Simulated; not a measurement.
# Er2AlAs3: what a guessed cell relaxes into, part 2 of 2

The task: take a trial cell of Er2AlAs3 to zero force and stress.

DFT PBE, scalar-relativistic, plane waves, PAW; 4f electrons in the core of a trivalent norm-conserving potential.

**4. Full relaxation**

The end of the coarse run is made exact in the group found at a tolerance of 0.06 Å and reduced to its primitive cell.

input.yaml

```yaml
crystal:
  lattice:
    - [5.3797630393, 0.0, 0.0]
    - [-2.6898815196, 4.6590114584, 0.0]
    - [0.0, 0.0, 8.6432134864]
  atoms:
    - { symbol: Er, position: [0.0, 0.0, 0.1878903848] }
    - { symbol: Er, position: [0.0, 0.0, 0.8121096152] }
    - { symbol: Al, position: [0.0, 0.0, 0.5] }
    - { symbol: As, position: [0.5, 0.0, 0.5] }
    - { symbol: As, position: [0.0, 0.5, 0.5] }
    - { symbol: As, position: [0.5, 0.5, 0.5] }
basis:
  ecutwfc: 770
kpoints:
  mp_grid: { grid: [12, 12, 6] }
hamiltonian:
  xc: pbe
  pseudopotentials:
    kind: paw
    paw: { Er: "pseudopotentials/pbe/nc/lanthanide_3plus/Er.nc.paw" }
scf:
  occupations: { method: gaussian, width: 0.1 }
output:
  forces: true
  stress: true
  eigenvalues: true
relax:
  adjacent_minimum: "off"
  f_tol: 0.01
  max_steps: 80
  cell: { stress_tol: 0.05 }
```

Started as:

```console
> dft run input.yaml --threads 1 --pin off --max-ram 2560MiB --backend cpu --events-out ev --progress --plain --runs-dir out
```

The program printed, cut to the lines that bear on the results:

```text
Warning: RAYON_NUM_THREADS=1 ignored (pool sized by the plan → 1); use --threads N
Er: read from a norm-conserving record beside PAW files; such a site has no one-centre terms, and under a hybrid no exact exchange with its core (scaled_semilocal), whatever hamiltonian.pseudopotentials.frozen_core_exchange says
[...]
Pseudopotentials: kind: paw
Pseudopotential: Er, nc, valence charge 11, recommended cutoff 761.918815 eV (normal), <dir>
Pseudopotential: Al, paw, valence charge 3, recommended cutoff 420 eV (normal), Al.paw
Pseudopotential: As, paw, valence charge 15, recommended cutoff 420 eV (normal), As.paw
Functional definition: PBE
[...]
Crystal: 6 atoms, lattice volume = 216.637 Å³
Basis set: ecut = 770 eV, 10443 PW (Γ), exchange–correlation on 100×100×160 points (8 copies of the dense FFT grid, shifted against one another)
[...]
  P = ⅓ Tr σ = -0.0008 GPa (-0.008 kbar)
--- Band table (eV; the first three rows and the last of 76) ---
[...]
--- Relaxed structure (3 steps of the walk, 3 accepted, 1 SCFs on fresh bases) ---
  F+E_penalty+E_count = -17557.84911939 eV   max|allowed force component| = 3.422e-3 eV/Å   (the final SCF, on the basis selected at the relaxed cell)
  cell:  # Å, volume = 218.8373 Å³
    - [5.408932144172617, -2.9024059286262984e-11, -5.3999488705462706e-46]
    - [-2.704466072061173, 4.684272644214233, 8.715125985474622e-35]
    - [0.0, 1.6167956470141804e-34, 8.637093793291688]
  atoms:
    - { symbol: Er, position: [2.980723565721537e-35, 6.943448159239692e-35, 0.18807640594359326] }
    - { symbol: Er, position: [5.5698920599497245e-36, -2.9065596945231988e-36, 0.8119235940564067] }
    - { symbol: Al, position: [-7.324964182801242e-36, -2.4221330788026394e-35, 0.5] }
    - { symbol: As, position: [0.49999999999999994, -4.038968007308603e-28, 0.5] }
    - { symbol: As, position: [2.7755575615628914e-17, 0.49999999999999994, 0.5] }
    - { symbol: As, position: [0.5, 0.49999999999999994, 0.5] }
```

Run time: 5.9 min. Hardware: 1 thread of Arm Neoverse V2, shared host; peak memory 1.4 GiB.

Step by step:

```
step  energy from step 1 (eV/cell)  largest force component (eV/Å)  pressure (GPa)  volume (Å³)
   1                        0.0000                          0.0107            0.35       216.64
   2                       -0.0041                          0.0106           -0.02       218.91
   3                       -0.0041                          0.0034            0.00       218.84
   4                       -0.0041                          0.0034            0.00       218.84
```

Step 1 is the start. Step 4 repeats the geometry before it on a plane-wave basis chosen anew for that cell, so its energy need not be comparable with the rows above.

|  | before | after | change |
| --- | --- | --- | --- |
| a (Å) | 5.380 | 5.409 | +0.5 % |
| b (Å) | 5.380 | 5.409 | +0.5 % |
| c (Å) | 8.643 | 8.637 | -0.1 % |
| volume (Å³/atom) | 36.11 | 36.47 | +1.0 % |
| shortest distance (Å) | 2.690 | 2.694 | +0.2 % |
| space group (0.01 Å) | P6/mmm | P6/mmm | same |

Forces and stress were held to the start's 24 operations: a distortion of lower symmetry was not tested.

**5. What came out**

What follows sums up all 2 parts. Changes of volume or cell count from the first structure of part 1.

| quantity | value |
| --- | --- |
| symmetry at the end (tolerance 0.05 Å) | space group P6/mmm (No. 191) |
| conventional cell | a = 5.409 Å, b = 5.409 Å, c = 8.637 Å, α = 90.00°, β = 90.00°, γ = 120.00° |
| volume | 36.47 Å³/atom |
| energy over the elements | +0.81 eV/atom |
| gap on the mesh | none (metal) |

**Reading.** The space group P6/mmm (No. 191) is kept, and the volume per atom grows by 50.4 % from the first guess. With a positive formation energy it can't be a ground state. No finished test with a distortion of lower symmetry is shown, so the end may be a saddle point. The runs treat Er without spin-orbit coupling. The lanthanide's 4f electrons sit in the core of its potential, so it is trivalent by construction and shows no f bands or moments.

